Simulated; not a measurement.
# CH4S (methanethiol) at RPA@PBE/STO-3G

Aim: the electronic atomisation energy of CH4S (methanethiol) at RPA@PBE/STO-3G, from 4 runs. 

The calculation is run with an electronic-structure code.

49 further runs of the same task are left out: 49 set aside as unsound or not needed.

**1. The system as given**

CH4S has 6 atoms, charge 0, and is taken as a singlet. SMILES: `CS`. Geometry: relaxed at PBE0-D4/def2-TZVP.

Bond lengths: C1–S2 1.806 Å, C1–H3 1.089 Å, C1–H4 1.090 Å, C1–H5 1.089 Å, S2–H6 1.342 Å. Angles: C1–S2–H6 97.1°, S2–C1–H3 111.5°, S2–C1–H4 106.2°, S2–C1–H5 111.5°, H3–C1–H4 108.6°, H3–C1–H5 110.3°, H4–C1–H5 108.6°.

**2. A single-point energy at RPA@PBE/STO-3G**

The input, run.yaml:

```yaml
basis:
  gaussian:
    orbitals: STO-3G
crystal:
  periodic: [false, false, false]
  atoms:
    - {symbol: C, position_ang: [-0.144730, -0.282510, -0.375110]}
    - {symbol: S, position_ang: [0.565000, 0.041950, 1.253720]}
    - {symbol: H, position_ang: [-1.183620, 0.040360, -0.430010]}
    - {symbol: H, position_ang: [-0.109440, -1.363350, -0.511920]}
    - {symbol: H, position_ang: [0.439040, 0.186520, -1.166170]}
    - {symbol: H, position_ang: [0.433740, 1.377050, 1.229490]}
hamiltonian:
  xc: pbe
correlation:
  method: rpa
  frozen_orbitals: {C: 1, H: 0, S: 5}
accuracy: high
```

Run with:

```
$ dft run run.yaml --threads 1 --pin off --max-ram 3480MiB --events-out events.jsonl --progress --plain --runs-dir runs
```

Log:

```text
Warning: RAYON_NUM_THREADS=1 ignored (pool sized by the plan → 1); use --threads N
Functional definition: PBE
  name "PBE"
  parameter kappa = 0.804
  parameter beta = 0.06672455060314922
  exchange = pbe_x(kappa = kappa, mu = beta*pi^2/3)
  correlation = pbe_c(beta = beta)
312 factors; integrals over basis functions are off by at most 8.7e-9 eV
mean field evaluation 1: about -11797.6249 eV, gradient 3.2e0 eV
mean field evaluation 2: about -11797.5703 eV, gradient 3.2e0 eV
mean field evaluation 4: about -11797.6116 eV, gradient 3.0e-1 eV
mean field evaluation 8: about -11797.6119 eV, gradient 5.0e-3 eV
mean field -11797.61186836 eV, -433.5542394539 hartree, gradient 2.9e-8 eV, S^2 0.000000; 0 other end points of the search recorded, 0 dependent functions left out
6 core orbitals not correlated: weight in the atoms' cores, before any rotation towards them, 1.000 or more for the frozen orbitals, at most 0.000 for the correlated occupied ones
reference -11779.54814787 eV, -432.8904099698 hartree; 7, 7 occupied and 5, 5 virtual orbitals, 312 factors
Total energy: -11784.21618358 eV, -433.0619571178 hartree
```

It took 1.4 s on 1 thread of Arm Neoverse V1, shared host; peak memory 0.096 GiB.

**3. The C atom**

The input, molecule.yaml:

```yaml
crystal:
  periodic: [false, false, false]
  atoms:
    - symbol: C
      position_ang: [0.000000, 0.000000, 0.000000]
basis:
  gaussian:
    orbitals: STO-3G
accuracy: high
correlation:
  method: rpa
  frozen_orbitals: {C: 1}
magnetization:
  spin_polarized: true
  initial_magnetization: 2
hamiltonian:
  xc: pbe
```

Run the same way, it converges to -37.26175 Eh (log not shown).

**4. The H atom**

The input, molecule.yaml:

```yaml
crystal:
  periodic: [false, false, false]
  atoms:
    - {symbol: H, position_ang: [0.000000, 0.000000, 0.000000]}
basis:
  gaussian: {orbitals: STO-3G}
magnetization: {spin_polarized: true, initial_magnetization: 1}
hamiltonian: {xc: pbe}
correlation: {method: rpa, frozen_orbitals: {H: 0}}
accuracy: high
```

Run the same way, it converges to -0.46658 Eh (log not shown).

**5. The S atom**

The input, in.yaml:

```yaml
crystal:
  periodic: [false, false, false]
  atoms:
    - {symbol: S, position_ang: [0.000000, 0.000000, 0.000000]}
basis:
  gaussian: {orbitals: STO-3G}
magnetization: {spin_polarized: true, initial_magnetization: 2}
hamiltonian: {xc: pbe}
correlation: {method: rpa, frozen_orbitals: {S: 5}}
accuracy: high
```

Run the same way, it converges to -393.15871 Eh (log not shown).

**6. Results**

At RPA@PBE/STO-3G, 6 core orbitals frozen:

```
                                  quantity          value
                    molecule: total energy  -433.06196 Eh
molecule: RPA correlation energy (valence)     -171.5 mEh
                      C atom: total energy   -37.26175 Eh
  C atom: RPA correlation energy (valence)      -63.4 mEh
 C atom: ⟨S²⟩ of the reference determinant          2.000
                      H atom: total energy    -0.46658 Eh
            H atom: RPA correlation energy        0.0 mEh
 H atom: ⟨S²⟩ of the reference determinant          0.750
                      S atom: total energy  -393.15871 Eh
  S atom: RPA correlation energy (valence)      -29.2 mEh
 S atom: ⟨S²⟩ of the reference determinant          2.000
             electronic atomisation energy      21.094 eV
```

Taking the molecule apart into free atoms costs 21.09 eV (2035 kJ/mol), before zero-point energy and without spin-orbit coupling. In a minimal basis such a difference can be off by several eV, whatever the method.
